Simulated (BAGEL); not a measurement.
# CH3BCl2 (BCl2Me): HF/3-21G (density fitting with qzvpp-jkfit)

What is the vertical singlet–triplet gap of CH3BCl2 (BCl2Me) at HF/3-21G (density fitting with qzvpp-jkfit)? 

Program for the calculation: BAGEL 1.2.2.

2 further runs of the same task are left out: 2 set aside as unsound or not needed.

### Step 1. Starting point

The species is CH3BCl2 (7 atoms), meant as a singlet with charge 0. As SMILES, `CB(Cl)Cl`. Geometry: relaxed at GFN2-xTB.

Bond lengths: B1–Cl2 1.720 Å, B1–Cl3 1.718 Å, B1–C4 1.581 Å, C4–H5 1.090 Å, C4–H6 1.087 Å, C4–H7 1.087 Å. Angles: Cl2–B1–Cl3 118.1°, Cl2–B1–C4 120.8°, Cl3–B1–C4 121.1°, B1–C4–H5 110.0°, B1–C4–H6 112.7°, B1–C4–H7 112.3°, H5–C4–H6 106.7°, H5–C4–H7 106.3°, H6–C4–H7 108.5°.

### Step 2. A single-point energy at HF/3-21G (density fitting with qzvpp-jkfit)

calc.json reads:

```json
{ "bagel": [

{
  "title": "molecule",
  "basis": "3-21g",
  "df_basis": "qzvpp-jkfit",
  "angstrom": true,
  "geometry": [
    { "atom": "B", "xyz": [       0.407670,       0.714760,       0.010450 ] },
    { "atom": "Cl", "xyz": [       2.127200,       0.742520,       0.021440 ] },
    { "atom": "Cl", "xyz": [      -0.425000,       2.216380,      -0.044730 ] },
    { "atom": "C", "xyz": [      -0.380800,      -0.655270,       0.017870 ] },
    { "atom": "H", "xyz": [      -0.469810,      -1.039470,      -0.998600 ] },
    { "atom": "H", "xyz": [      -1.392140,      -0.555210,       0.403330 ] },
    { "atom": "H", "xyz": [       0.132870,      -1.423710,       0.590240 ] }
  ]
},

{
  "title": "hf"
},

{
  "title": "print",
  "file": "orbitals.molden",
  "orbitals": true
}

]}
```

The run is started by

```bash
$ BAGEL_NUM_THREADS=1 BAGEL calc.json > calc.out
```

The program printed:

```text
* using 1 threads per process

  ===============================================================
  ===============================================================

  *** Geometry ***

  { "atom" : "B", "xyz" : [      0.770385,      1.350701,      0.019748 ] },
  { "atom" : "Cl", "xyz" : [      4.019825,      1.403159,      0.040516 ] },
  { "atom" : "Cl", "xyz" : [     -0.803134,      4.188351,     -0.084527 ] },
  { "atom" : "C", "xyz" : [     -0.719608,     -1.238281,      0.033769 ] },
  { "atom" : "H", "xyz" : [     -0.887812,     -1.964314,     -1.887081 ] },
  { "atom" : "H", "xyz" : [     -2.630763,     -1.049195,      0.762183 ] },
  { "atom" : "H", "xyz" : [      0.251088,     -2.690422,      1.115392 ] },

  Number of auxiliary basis functions:      460

  Since a DF basis is specified, we compute 2- and 3-index integrals:
    o Being stored without compression. Storage requirement is 0.009 GB

  Number of basis functions:       50
  Number of electrons      :       48

    * METHOD: MOLECULE                             0.24

  *** RHF ***

  === Nuclear Repulsion ===
   181.2649745021

      * DIIS with orbital gradients will be used.

  === RHF iteration (3-21g) ===
      0       -978.54317961          0.01544334           0.05
      1       -978.60851849          0.00520821           0.05
      2       -978.61591290          0.00102597           0.05
      3       -978.61639831          0.00015438           0.05
      4       -978.61640929          0.00005062           0.05
      5       -978.61641030          0.00000756           0.05
      6       -978.61641033          0.00000205           0.05
      7       -978.61641034          0.00000037           0.05
      8       -978.61641034          0.00000011           0.05
      9       -978.61641034          0.00000003           0.05
     10       -978.61641034          0.00000001           0.05
    * SCF iteration converged.

    * Permanent dipole moment:
           (    0.410613,     0.717715,     0.010161) a.u.

    * METHOD: HF                                   0.68

    * METHOD: PRINT                                0.02

  ===============================================================
```

Run time: 1.1 s. Hardware: 1 thread of Arm Neoverse N1, shared host; peak memory 0.083 GiB.

### Step 3. The triplet at the same level

Changes to calc.json since step 2:

```diff
@@ -18,11 +18,5 @@
 
-{
-  "title": "hf"
-},
+{ "title": "uhf", "nopen": 2 },
 
-{
-  "title": "print",
-  "file": "orbitals.molden",
-  "orbitals": true
-}
+{ "title": "print", "file": "orbitals.molden", "orbitals": true }
```

The run is started by

```bash
$ BAGEL_NUM_THREADS=1 BAGEL calc.json > calc.out
```

The program printed:

```text
* using 1 threads per process

  ===============================================================
  ===============================================================

  *** Geometry ***

  { "atom" : "B", "xyz" : [      0.770385,      1.350701,      0.019748 ] },
  { "atom" : "Cl", "xyz" : [      4.019825,      1.403159,      0.040516 ] },
  { "atom" : "Cl", "xyz" : [     -0.803134,      4.188351,     -0.084527 ] },
  { "atom" : "C", "xyz" : [     -0.719608,     -1.238281,      0.033769 ] },
  { "atom" : "H", "xyz" : [     -0.887812,     -1.964314,     -1.887081 ] },
  { "atom" : "H", "xyz" : [     -2.630763,     -1.049195,      0.762183 ] },
  { "atom" : "H", "xyz" : [      0.251088,     -2.690422,      1.115392 ] },

  Number of auxiliary basis functions:      460

  Since a DF basis is specified, we compute 2- and 3-index integrals:
    o Being stored without compression. Storage requirement is 0.009 GB

  Number of basis functions:       50
  Number of electrons      :       48

    * METHOD: MOLECULE                             0.24

  *** Open-shell HF ***

  === Nuclear Repulsion ===
   181.2649745021

      * DIIS with orbital gradients will be used.

  === UHF iteration (3-21g) ===
      0       -978.32261828          0.02136087           0.10
      1       -978.36963096          0.00678105           0.10
      2       -978.37464554          0.00215942           0.10
      3       -978.37564391          0.00119142           0.10
      4       -978.37605025          0.00058012           0.10
      5       -978.37619477          0.00040988           0.10
      6       -978.37637844          0.00021815           0.10
      7       -978.37642867          0.00011351           0.10
      8       -978.37644389          0.00002352           0.10
      9       -978.37644458          0.00001210           0.10
     10       -978.37644474          0.00000564           0.10
     11       -978.37644478          0.00000267           0.10
     12       -978.37644480          0.00000170           0.10
     13       -978.37644480          0.00000139           0.10
     14       -978.37644480          0.00000111           0.10
     15       -978.37644481          0.00000087           0.10
     16       -978.37644481          0.00000069           0.10
     17       -978.37644481          0.00000053           0.10
     18       -978.37644481          0.00000042           0.10
     19       -978.37644481          0.00000029           0.10
     20       -978.37644481          0.00000017           0.10
     21       -978.37644481          0.00000009           0.10
     22       -978.37644481          0.00000006           0.10
     23       -978.37644481          0.00000003           0.10
     24       -978.37644481          0.00000001           0.10
     25       -978.37644481          0.00000001           0.10
    * SCF iteration converged.

    * S^2 (UHF) is 2.0133

    * Permanent dipole moment:
           (    0.799721,     1.325900,     0.016641) a.u.

    * METHOD: UHF                                  2.69

    * METHOD: PRINT                                0.02

  ===============================================================
```

Wall time 3.3 s (1 thread of Arm Neoverse N1, shared host); peak memory 0.083 GiB.

### Step 4. What came out

At HF/3-21G (density fitting with qzvpp-jkfit):

| quantity | value |
| --- | --- |
| singlet: total energy | -978.61641 Eh |
| singlet: dipole moment | 2.10 D |
| singlet: HOMO energy | -12.53 eV |
| singlet: LUMO energy | 2.43 eV |
| singlet: HOMO–LUMO gap | 14.96 eV |
| triplet: total energy | -978.37644 Eh |
| triplet: dipole moment | 3.94 D |
| triplet: ⟨S²⟩ | 2.013 |
| vertical energy of the triplet above the singlet | 6.530 eV |

What this shows: At this shape the triplet lies 6.53 eV (630 kJ/mol) above the singlet.
